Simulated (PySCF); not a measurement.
# cyclopropylboronic acid (C3H7BO2): NMR shifts at several levels of theory, part 2 of 2

PySCF 2.14.0. Atoms count from 0. The steps go on from the part before.

## 9. Nuclear shieldings: wB97X-D/pcSseg-1

The job: settings as JSON, then the geometry in Å.

```
{"job": {"kind": "nmr", "xc": "wB97X-D", "basis": "pcSseg-1", "pop": false}, "charge": 0, "multiplicity": 1}
O      2.132183     1.112737    -0.548212
B      1.098203     0.218497    -0.483186
O      1.185748    -0.908529    -1.243516
C     -0.166707     0.428858     0.405717
C     -1.512617    -0.024050    -0.127580
C     -0.873530    -0.784277     0.976234
H      1.996029     1.877799     0.016601
H      2.001330    -0.923762    -1.755586
H     -0.199447     1.322977     1.039479
H     -1.529066    -0.477081    -1.122551
H     -2.381811     0.597658     0.104178
H     -1.296522    -0.695950     1.980613
H     -0.446374    -1.763695     0.745086
```

With the program's defaults for keys left out, this is: GIAO wB97X-D/pcSseg-1 NMR shielding, non-relativistic, gas phase.

Log:

```text
coarse grid: 10856 points
cycle   1  E = -293.6094011765  dE =  1.058e+00  |g| = 8.581e-01  |ddm| = 3.002e+00
cycle   2  E = -293.6069898718  dE =  2.411e-03  |g| = 9.263e-01  |ddm| = 9.581e-01
cycle   3  E = -293.7455967420  dE = -1.386e-01  |g| = 4.675e-02  |ddm| = 4.856e-01
cycle   4  E = -293.7460733016  dE = -4.766e-04  |g| = 2.295e-02  |ddm| = 5.250e-02
cycle   5  E = -293.7461992541  dE = -1.260e-04  |g| = 5.535e-03  |ddm| = 2.176e-02
cycle   6  E = -293.7462074445  dE = -8.190e-06  |g| = 7.239e-04  |ddm| = 5.736e-03
final grid: 104856 points
cycle   7  E = -293.7977891134  dE = -1.872e-04  |g| = 6.188e-03  |ddm| = 3.807e-02
cycle   8  E = -293.7977938757  dE = -4.762e-06  |g| = 5.128e-03  |ddm| = 1.008e-02
cycle   9  E = -293.7977988713  dE = -4.996e-06  |g| = 6.456e-04  |ddm| = 2.946e-03
cycle  10  E = -293.7977989756  dE = -1.043e-07  |g| = 3.867e-04  |ddm| = 1.170e-03
cycle  11  E = -293.7977990068  dE = -3.121e-08  |g| = 6.771e-05  |ddm| = 3.313e-04
cycle  12  E = -293.7977990084  dE = -1.581e-09  |g| = 2.354e-05  |ddm| = 1.171e-04
cycle  13  E = -293.7977990086  dE = -1.577e-10  |g| = 7.992e-06  |ddm| = 3.605e-05
converged SCF energy = -293.7977990086

GIAO shielding tensors (ppm)
atom      isotropic    diamagn.    paramagn.     s11        s22        s33       span
  0 O      207.936     387.821    -179.885     92.274    259.387    272.147    179.872
  1 B       69.895     193.213    -123.318     44.219     72.771     92.696     48.477
  2 O      234.345     388.307    -153.962    139.954    276.745    286.335    146.381
  3 C      188.628     257.227     -68.598    155.464    173.329    237.093     81.630
  4 C      177.928     251.451     -73.523    151.370    171.847    210.566     59.195
  5 C      178.183     251.496     -73.313    151.819    171.941    210.787     58.968
  6 H       27.552      32.204      -4.652     21.666     25.246     35.743     14.077
  7 H       28.163      29.657      -1.494     21.779     23.669     39.041     17.262
  8 H       32.224      33.631      -1.407     25.103     29.397     42.172     17.069
  9 H       30.732      31.001      -0.269     24.546     28.400     39.251     14.706
 10 H       30.831      30.370       0.461     25.070     26.438     40.984     15.914
 11 H       30.836      30.345       0.491     25.062     26.451     40.994     15.932
 12 H       30.678      30.976      -0.298     24.430     28.384     39.220     14.790
```

Run time: 13 s. Hardware: 1 thread of Arm Neoverse V1, shared host; peak memory 0.72 GiB.

In short: δ C4 6.5, C3 -4.1, O0 112.0, B1 31.7, H6 3.52, H9 0.67 ppm (means over like atoms).

## 10. NMR shieldings: LC-wPBE/pcSseg-1

The job, as its differences from that of step 9:

```diff
@@ -1,2 +1,2 @@
-{"job": {"kind": "nmr", "xc": "wB97X-D", "basis": "pcSseg-1", "pop": false}, "charge": 0, "multiplicity": 1}
+{"job": {"kind": "nmr", "xc": "LC-wPBE", "basis": "pcSseg-1", "pop": false}, "charge": 0, "multiplicity": 1}
 O      2.132183     1.112737    -0.548212
```

Level: GIAO LC-wPBE/pcSseg-1 NMR shielding, non-relativistic, gas phase.

Log:

```text
coarse grid: 10856 points
cycle   1  E = -293.5196728355  dE =  1.165e+00  |g| = 8.409e-01  |ddm| = 2.980e+00
cycle   2  E = -293.5460579363  dE = -2.639e-02  |g| = 8.296e-01  |ddm| = 8.614e-01
cycle   3  E = -293.6530380167  dE = -1.070e-01  |g| = 4.784e-02  |ddm| = 4.152e-01
cycle   4  E = -293.6536919033  dE = -6.539e-04  |g| = 1.810e-02  |ddm| = 5.551e-02
cycle   5  E = -293.6537753251  dE = -8.342e-05  |g| = 6.000e-03  |ddm| = 2.083e-02
cycle   6  E = -293.6537849359  dE = -9.611e-06  |g| = 9.124e-04  |ddm| = 5.760e-03
final grid: 104856 points
cycle   7  E = -293.7159157959  dE = -5.175e-05  |g| = 4.164e-03  |ddm| = 2.305e-02
cycle   8  E = -293.7159179982  dE = -2.202e-06  |g| = 3.096e-03  |ddm| = 5.572e-03
cycle   9  E = -293.7159201838  dE = -2.186e-06  |g| = 3.635e-04  |ddm| = 2.061e-03
cycle  10  E = -293.7159202087  dE = -2.489e-08  |g| = 2.531e-04  |ddm| = 4.775e-04
cycle  11  E = -293.7159202200  dE = -1.127e-08  |g| = 3.373e-05  |ddm| = 1.791e-04
cycle  12  E = -293.7159202204  dE = -4.756e-10  |g| = 1.376e-05  |ddm| = 7.468e-05
converged SCF energy = -293.7159202204

GIAO shielding tensors (ppm)
atom      isotropic    diamagn.    paramagn.     s11        s22        s33       span
  0 O      212.131     387.601    -175.470     93.847    267.716    274.831    180.984
  1 B       68.538     193.320    -124.782     41.347     69.818     94.450     53.103
  2 O      236.606     387.634    -151.028    139.808    278.072    291.938    152.130
  3 C      192.065     257.162     -65.097    159.327    178.678    238.191     78.864
  4 C      182.122     251.270     -69.148    156.046    177.492    212.828     56.783
  5 C      182.350     251.321     -68.971    156.466    177.589    212.994     56.528
  6 H       27.378      32.208      -4.830     21.450     25.126     35.558     14.108
  7 H       27.954      29.610      -1.656     21.546     23.452     38.864     17.318
  8 H       32.068      33.629      -1.560     24.839     29.173     42.193     17.354
  9 H       30.623      30.898      -0.275     24.361     28.147     39.361     15.001
 10 H       30.741      30.397       0.344     24.911     26.190     41.121     16.211
 11 H       30.743      30.372       0.371     24.900     26.201     41.129     16.229
 12 H       30.566      30.871      -0.305     24.242     28.128     39.327     15.084
```

Run time: 19 s. Hardware: 1 thread of Arm Neoverse V1, shared host; peak memory 0.72 GiB.

Key values: δ C4 6.3, C3 -3.5, O0 114.4, B1 32.7, H6 3.66, H9 0.73 ppm (means over like atoms).

## 11. Shielding tensors: PBE0/STO-3G

The job, as its differences from that of step 10:

```diff
@@ -1,2 +1,2 @@
-{"job": {"kind": "nmr", "xc": "LC-wPBE", "basis": "pcSseg-1", "pop": false}, "charge": 0, "multiplicity": 1}
+{"job": {"kind": "nmr", "xc": "PBE0", "basis": "STO-3G", "pop": true}, "charge": 0, "multiplicity": 1}
 O      2.132183     1.112737    -0.548212
```

Level: GIAO PBE0/STO-3G NMR shielding, non-relativistic, gas phase.

Log:

```text
coarse grid: 10856 points
cycle   1  E = -289.6884065422  dE =  1.034e+00  |g| = 6.166e-01  |ddm| = 4.512e+00
cycle   2  E = -289.6956258317  dE = -7.219e-03  |g| = 6.524e-01  |ddm| = 1.572e+00
cycle   3  E = -289.8182662404  dE = -1.226e-01  |g| = 5.966e-02  |ddm| = 7.926e-01
cycle   4  E = -289.8194002376  dE = -1.134e-03  |g| = 1.948e-02  |ddm| = 1.043e-01
cycle   5  E = -289.8195042504  dE = -1.040e-04  |g| = 5.927e-03  |ddm| = 3.062e-02
cycle   6  E = -289.8195147162  dE = -1.047e-05  |g| = 1.382e-03  |ddm| = 8.879e-03
cycle   7  E = -289.8195152904  dE = -5.742e-07  |g| = 2.605e-04  |ddm| = 2.084e-03
final grid: 104856 points
cycle   8  E = -289.7848303293  dE = -8.862e-06  |g| = 5.686e-03  |ddm| = 1.812e-02
cycle   9  E = -289.7848301955  dE =  1.338e-07  |g| = 5.777e-03  |ddm| = 1.429e-02
cycle  10  E = -289.7848403719  dE = -1.018e-05  |g| = 3.577e-04  |ddm| = 7.235e-03
cycle  11  E = -289.7848404108  dE = -3.888e-08  |g| = 4.275e-05  |ddm| = 4.836e-04
cycle  12  E = -289.7848404113  dE = -5.398e-10  |g| = 1.517e-05  |ddm| = 7.562e-05
converged SCF energy = -289.7848404113

GIAO shielding tensors (ppm)
atom      isotropic    diamagn.    paramagn.     s11        s22        s33       span
  0 O      273.497     377.304    -103.807    147.401    300.594    372.497    225.097
  1 B      102.118     203.496    -101.378     89.698     94.951    121.706     32.008
  2 O      290.828     377.175     -86.347    209.182    278.992    384.310    175.128
  3 C      227.168     249.584     -22.416    198.943    223.108    259.453     60.510
  4 C      217.599     252.328     -34.729    194.775    216.106    241.916     47.141
  5 C      217.713     252.361     -34.648    195.191    216.100    241.849     46.658
  6 H       29.211      30.262      -1.051     25.933     26.960     34.739      8.805
  7 H       29.526      29.342       0.184     25.403     25.646     37.527     12.123
  8 H       32.935      32.960      -0.025     26.033     30.426     42.346     16.313
  9 H       31.759      31.948      -0.189     25.230     29.767     40.279     15.049
 10 H       31.966      30.946       1.020     26.006     28.184     41.709     15.703
 11 H       31.954      30.922       1.032     25.968     28.193     41.703     15.735
 12 H       31.682      31.906      -0.224     25.064     29.722     40.260     15.196
```

It took 3 s on 1 thread of Arm Neoverse V1, shared host; peak memory 0.43 GiB.

In short: δ C4 17.0, C3 7.5, O0 59.5, B1 26.6, H6 3.24, H9 0.88 ppm (means over like atoms).

## 12. Shielding tensors: PBE0/6-31G

The job, as its differences from that of step 11:

```diff
@@ -1,2 +1,2 @@
-{"job": {"kind": "nmr", "xc": "PBE0", "basis": "STO-3G", "pop": true}, "charge": 0, "multiplicity": 1}
+{"job": {"kind": "nmr", "xc": "PBE0", "basis": "6-31G", "pop": true}, "charge": 0, "multiplicity": 1}
 O      2.132183     1.112737    -0.548212
```

With the program's defaults for keys left out, this is: GIAO PBE0/6-31G NMR shielding, non-relativistic, gas phase.

Log:

```text
coarse grid: 10856 points
cycle   1  E = -293.3899987398  dE =  9.606e-01  |g| = 8.432e-01  |ddm| = 3.308e+00
cycle   2  E = -293.2850938026  dE =  1.049e-01  |g| = 1.142e+00  |ddm| = 1.603e+00
cycle   3  E = -293.5329319163  dE = -2.478e-01  |g| = 7.311e-02  |ddm| = 9.330e-01
cycle   4  E = -293.5340552096  dE = -1.123e-03  |g| = 3.150e-02  |ddm| = 1.072e-01
cycle   5  E = -293.5342986671  dE = -2.435e-04  |g| = 5.379e-03  |ddm| = 3.336e-02
cycle   6  E = -293.5343047639  dE = -6.097e-06  |g| = 2.115e-03  |ddm| = 6.730e-03
final grid: 104856 points
cycle   7  E = -293.4822572137  dE = -1.759e-05  |g| = 7.409e-03  |ddm| = 2.040e-02
cycle   8  E = -293.4822484380  dE =  8.776e-06  |g| = 9.990e-03  |ddm| = 1.548e-02
cycle   9  E = -293.4822701995  dE = -2.176e-05  |g| = 8.965e-04  |ddm| = 8.514e-03
cycle  10  E = -293.4822703729  dE = -1.734e-07  |g| = 1.482e-04  |ddm| = 8.920e-04
cycle  11  E = -293.4822703770  dE = -4.111e-09  |g| = 6.919e-05  |ddm| = 1.954e-04
cycle  12  E = -293.4822703779  dE = -8.619e-10  |g| = 1.735e-05  |ddm| = 6.294e-05
converged SCF energy = -293.4822703779

GIAO shielding tensors (ppm)
atom      isotropic    diamagn.    paramagn.     s11        s22        s33       span
  0 O      206.141     395.932    -189.791     87.221    263.873    267.329    180.108
  1 B       87.427     194.329    -106.902     60.270     91.902    110.108     49.838
  2 O      234.773     387.869    -153.096    137.798    271.073    295.448    157.650
  3 C      199.271     251.278     -52.007    167.297    190.332    240.184     72.887
  4 C      191.000     252.370     -61.370    164.239    189.504    219.258     55.019
  5 C      191.277     252.434     -61.157    164.800    189.586    219.446     54.646
  6 H       28.743      31.185      -2.443     23.643     26.365     36.219     12.576
  7 H       29.359      28.830       0.529     23.994     24.660     39.423     15.429
  8 H       33.344      32.274       1.069     26.205     30.693     43.133     16.927
  9 H       31.560      30.547       1.014     25.265     29.647     39.770     14.505
 10 H       31.840      31.018       0.823     26.146     27.772     41.603     15.457
 11 H       31.851      31.010       0.842     26.137     27.804     41.612     15.474
 12 H       31.491      30.516       0.975     25.118     29.612     39.743     14.625
```

Run time: 5.5 s. Hardware: 1 thread of Arm Neoverse V1, shared host; peak memory 0.46 GiB.

This run: δ C4 8.4, C3 0.3, O0 98.0, B1 25.7, H6 3.56, H9 1.09 ppm (means over like atoms).

## 13. Run by run: NMR shifts

Shifts (ppm) of some atoms, chosen among heavy atoms and hydrogens apart, means over like atoms, with basis size and wall time:

| run | C4 | C3 | H6 | H9 | H8 | O0 | B1 | functions | time |
| --- | --- | --- | --- | --- | --- | --- | --- | --- | --- |
| PBE0/pcSseg-1 | 6.6 | -3.6 | 3.57 | 0.67 | -0.81 | 118.2 | 31.8 | 137 | 9.4 s |
| mPW1PW91/pcSseg-1 | 6.8 | -3.5 | 3.57 | 0.68 | -0.81 | 117.1 | 31.8 | 137 | 9.5 s |
| WP04/pcSseg-1 | 8.8 | -1.9 | 3.54 | 0.74 | -0.76 | 103.5 | 32.4 | 137 | 10 s |
| B97-2/pcSseg-1 | 6.8 | -3.7 | 3.48 | 0.67 | -0.83 | 112.5 | 30.9 | 137 | 9.5 s |
| BHandHLYP/pcSseg-1 | 4.7 | -5.6 | 3.58 | 0.66 | -0.93 | 110.5 | 33.6 | 137 | 9.5 s |
| CAM-B3LYP/pcSseg-1 | 5.8 | -4.2 | 3.62 | 0.67 | -0.84 | 119.2 | 33.1 | 137 | 13 s |
| wB97X-D/pcSseg-1 | 6.5 | -4.1 | 3.52 | 0.67 | -0.84 | 112.0 | 31.7 | 137 | 13 s |
| LC-wPBE/pcSseg-1 | 6.3 | -3.5 | 3.66 | 0.73 | -0.74 | 114.4 | 32.7 | 137 | 19 s |
| PBE0/STO-3G | 17.0 | 7.5 | 3.24 | 0.88 | -0.33 | 59.5 | 26.6 | 37 | 3 s |
| PBE0/6-31G | 8.4 | 0.3 | 3.56 | 1.09 | -0.73 | 98.0 | 25.7 | 68 | 5.5 s |

## 14. Results

This closing draws on all 2 parts.

| quantity | value |
| --- | --- |
| rotational constants (main isotopes) | 6.85, 2.50, 2.13 GHz |
| 13C shifts against TMS (PBE0/pcSseg-1, means over atoms taken as alike) | 6.6, -3.6 ppm |
| 1H shifts against TMS (PBE0/pcSseg-1, means over atoms taken as alike) | 3.57, 0.67, 0.55, -0.81 ppm |
| 17O shifts against H2O (PBE0/pcSseg-1, means over atoms taken as alike) | 118.2 ppm |
| 11B shifts against BF3·OEt2 (PBE0/pcSseg-1) | 31.8 ppm |
| range of the shift of O0 | 59.5 to 119.2 ppm |
| property runs in this session | 10, of which 0 failed and 1 gave unsound results |

What this shows: Single values in the summary come from the first run of each kind that ended normally (PBE0/pcSseg-1), which need not be the best level. Relaxing lowered the energy by 0.100 eV in 6 steps; the close pair that moved most is C4–H9, from 1.058 to 1.093 Å. No frequency check was run at this level, so the end point may be a saddle. At PBE0/pcSseg-1: The widest tensor belongs to O0, O2: span 171 ppm, with a paramagnetic part of -171 ppm. In ppm, O0 (with its like atoms) moves most: its shift spreads over 59.7 ppm, from 59.5 (PBE0/STO-3G) to 119.2 (CAM-B3LYP/pcSseg-1). A minimal basis is unusable for shieldings, so that end is no result.
